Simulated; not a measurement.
**SnCl2: a trial structure relaxed**

Aim: relax a trial structure of SnCl2 and see where it ends.

Program: an electronic-structure code. Level of theory: DFT PBE, scalar-relativistic, plane waves, PAW. These are calculated values, not measurements.

## Step 1: Starting point

It takes space group P4/mmm (No. 123, tetragonal). Conventional cell: a = 4.570 Å, b = 4.570 Å, c = 4.323 Å, α = 90.00°, β = 90.00°, γ = 90.00°. Sn (site symmetry 4/mmm) has 8 Cl at 3.41 Å in its first shell of neighbours. Cl (site symmetry 4mm) is surrounded by 2 Cl at 2.12 to 2.21 Å.

As a file:

```
Sn Cl
1.0
     4.57007    0.00000    0.00000
     0.00000    4.57007    0.00000
     0.00000    0.00000    4.32319
Sn Cl
1 2
Direct
  0.00000 0.00000 0.00000
  0.50000 0.50000 0.25517
  0.50000 0.50000 0.74483
```

A structure generator made this guess: random cell by space group and Wyckoff sites (P4/mmm, No. 123). Its size is a rough estimate.

## Step 2: The guess as it stands, on a coarse mesh

input.yaml

```yaml
crystal:
  lattice:
    - [4.57007087, 0.0, 0.0]
    - [0.0, 4.57007087, 0.0]
    - [0.0, 0.0, 4.32318919]
  atoms:
    - { symbol: Sn, position: [0.0, 0.0, 0.0] }
    - { symbol: Cl, position: [0.5, 0.5, 0.25516814] }
    - { symbol: Cl, position: [0.5, 0.5, 0.74483186] }
basis:
  ecutwfc: 420
kpoints:
  mp_grid: { grid: [4, 4, 4] }
hamiltonian:
  xc: pbe
scf:
  occupations: { method: gaussian, width: 0.1 }
  lower_state_search: "off"
output:
  forces: true
  stress: true
  eigenvalues: true
```

On the command line:

```
$ dft run input.yaml --threads 1 --pin off --max-ram 2560MiB --backend cpu --events-out ev --progress --plain --runs-dir out
```

Output, shortened:

```text
Warning: RAYON_NUM_THREADS=1 ignored (pool sized by the plan → 1); use --threads N
[...]
Pseudopotentials: kind: paw
Pseudopotential: Sn, paw, valence charge 14, recommended cutoff 420 eV (normal), Sn.paw
Pseudopotential: Cl, paw, valence charge 7, recommended cutoff 420 eV (normal), Cl.paw
Functional definition: PBE
[...]
Crystal: 3 atoms, lattice volume = 90.292 Å³
Basis set: ecut = 420 eV, 1775 PW (Γ), exchange–correlation on 64×64×60 points (8 copies of the dense FFT grid, shifted against one another)
Bands: 18, of which v1, the nominal top of the filled ones, is band 14 counted from 1 (13 counted from 0)
Symmetry: 16 space group operations
Space group: P4/mmm (ITA 123), of the structure as read, at distance tolerance 4.5e-5 Å
[...]
Free energy (F): -8181.596910 eV
[...]
E sigma→0 (E₀):  -8181.586997 eV
Entropy (-TS):   -0.019825 eV (-6.608 meV/atom)
Fermi energy:    5.758739 eV
[...]
--- Forces (eV/Å), atoms counted from 1 ---
  atom   1  Sn    -0.00000000     0.00000000     0.00000000
  atom   2  Cl     0.00000000     0.00000000    -0.74811687
  atom   3  Cl     0.00000000     0.00000000     0.74811687
[...]
--- Stress (GPa, compression-positive) ---
       -0.298229       0.000000       0.000000
        0.000000      -0.298229       0.000000
        0.000000       0.000000      14.996586
  P = ⅓ Tr σ = 4.8000 GPa (48.000 kbar)
--- Band table (eV; the first three rows and the last of 18) ---
  k-point 0: bands = ["-16.7467", "-16.7414", "-16.6897", "-16.6897", "-16.6838", "-13.9601", "-8.6103", "-4.7784", "-1.6179", "-0.9172", "-0.9172", "2.9737", "2.9737", "7.2014", "7.2497", "7.2497", "8.7633", "9.5959"]
[...]
```

Run time: 1.5 s. Hardware: 1 thread of Intel Xeon Platinum 8488C (Sapphire Rapids), shared host; peak memory 0.4 GiB.

The probe gives pressure 4.8 GPa, largest force 0.75 eV/Å, gap on this mesh none (metal). A cheap, loose relaxation comes first.

(Part 1 of 3 ends here.)
